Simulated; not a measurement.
This session for an atomisation energy of C4H6, SMILES CC1=CC1 with the DFT code, driven from Python holds a mistake.

The cells in order, each with its output:

**Cell 1**
```python
from collections import Counter

import dft as az
```

**Cell 2**
```python
BASIS_SET = "def2-SVP"
XC = "pbe0"
VDW = "d4"


def single_point(molecule, charge=0, unpaired=0):
    calc = molecule.calculation().basis(gaussian=BASIS_SET).functional(XC, dispersion=VDW)
    if charge:
        calc = calc.charge(charge)
    if unpaired:
        calc = calc.spin("collinear", total=unpaired)
    return calc.run(outdir="tmp", threads=1, pin="off").report["free_energy_ev"]
```

**Cell 3**
```python
c4h6 = (
    az.Crystal.molecule()
    .atom("C", (-0.9726, 0.7201, -0.6538))
    .atom("C", (-0.0879, -0.1528, -0.0686))
    .atom("C", (0.3834, -1.3151, 0.1898))
    .atom("C", (1.1585, -0.1551, 0.754))
    .atom("H", (-1.7783, 0.2193, -1.2583))
    .atom("H", (-1.5334, 1.3701, 0.0994))
    .atom("H", (-0.4851, 1.4586, -1.3396))
    .atom("H", (0.4239, -2.356, 0.1005))
    .atom("H", (0.9539, 0.0343, 1.8545))
    .atom("H", (2.0205, 0.1254, 0.3252))
)

unpaired = {"C": 2, "H": 1}
counts = Counter(site.symbol for site in c4h6.cartesian_sites)
atom_energy = {s: single_point(az.Crystal.molecule().atom(s, (0, 0, 0)), 0, unpaired[s]) for s in counts}
whole = single_point(c4h6, 0, 0)
for s, e in atom_energy.items():
    print(f"{s:2s} x{counts[s]}  {e:14.5f} eV")
print(f"C4H6: {whole:.5f} eV")
split = sum(counts[s] * e for s, e in atom_energy.items()) - whole
print(f"atomisation energy (no zero-point term): {split:.3f} eV, {split / sum(counts.values()):.3f} eV an atom")
```
Output:
```text
Traceback (most recent call last):
  File "<cell 3>", line 17, in <module>
    atom_energy = {s: single_point(az.Crystal.molecule().atom(s, (0, 0, 0)), 0, unpaired[s]) for s in counts}
                      ~~~~~~~~~~~~^^^^^^^^^^^^^^^^^^^^^^^^^^^^^^^^^^^^^^^^^^^^^^^^^^^^^^^^^^
  File "<cell 2>", line 12, in single_point
    return calc.run(outdir="tmp", threads=1, pin="off").report["free_energy_ev"]
           ~~~~~~~~^^^^^^^^^^^^^^^^^^^^^^^^^^^^^^^^^^^^
TypeError: Calculation.run() got an unexpected keyword argument 'outdir'
```

Find the fault and give the corrected session.

The fault: run() has no such keyword. Mended:

```diff
--- before
+++ after
@@
         calc = calc.spin("collinear", total=unpaired)
-    return calc.run(outdir="tmp", threads=1, pin="off").report["free_energy_ev"]
+    return calc.run(threads=1, pin="off").report["free_energy_ev"]
```

The cells in order, each with its output:

(earlier cells as before)

In [2]:
```python
BASIS_SET = "def2-SVP"
XC = "pbe0"
VDW = "d4"


def single_point(molecule, charge=0, unpaired=0):
    calc = molecule.calculation().basis(gaussian=BASIS_SET).functional(XC, dispersion=VDW)
    if charge:
        calc = calc.charge(charge)
    if unpaired:
        calc = calc.spin("collinear", total=unpaired)
    return calc.run(threads=1, pin="off").report["free_energy_ev"]
```

In [3]:
```python
c4h6 = (
    az.Crystal.molecule()
    .atom("C", (-0.9726, 0.7201, -0.6538))
    .atom("C", (-0.0879, -0.1528, -0.0686))
    .atom("C", (0.3834, -1.3151, 0.1898))
    .atom("C", (1.1585, -0.1551, 0.754))
    .atom("H", (-1.7783, 0.2193, -1.2583))
    .atom("H", (-1.5334, 1.3701, 0.0994))
    .atom("H", (-0.4851, 1.4586, -1.3396))
    .atom("H", (0.4239, -2.356, 0.1005))
    .atom("H", (0.9539, 0.0343, 1.8545))
    .atom("H", (2.0205, 0.1254, 0.3252))
)

unpaired = {"C": 2, "H": 1}
counts = Counter(site.symbol for site in c4h6.cartesian_sites)
atom_energy = {s: single_point(az.Crystal.molecule().atom(s, (0, 0, 0)), 0, unpaired[s]) for s in counts}
whole = single_point(c4h6, 0, 0)
for s, e in atom_energy.items():
    print(f"{s:2s} x{counts[s]}  {e:14.5f} eV")
print(f"C4H6: {whole:.5f} eV")
split = sum(counts[s] * e for s, e in atom_energy.items()) - whole
print(f"atomisation energy (no zero-point term): {split:.3f} eV, {split / sum(counts.values()):.3f} eV an atom")
```
```text
C  x4     -1027.52001 eV
H  x6       -13.61361 eV
C4H6: -4234.78009 eV
atomisation energy (no zero-point term): 43.018 eV, 4.302 eV an atom
```

Reading the output:
- Total energies depend on the basis set; only differences at equal settings carry meaning.
- The geometry is a force-field or estimated start, not a minimum of this method, and the basis set is short of its limit. All parts are taken at fixed geometry, without zero-point energy.
- Wall time of the script: 3.6 s on 1 thread of AMD EPYC 7R43 64-Core Processor (Zen 3), with other jobs on the host, peak memory 0.21 GiB.

(Lines on the test bed's own set-up are left out of the output.)
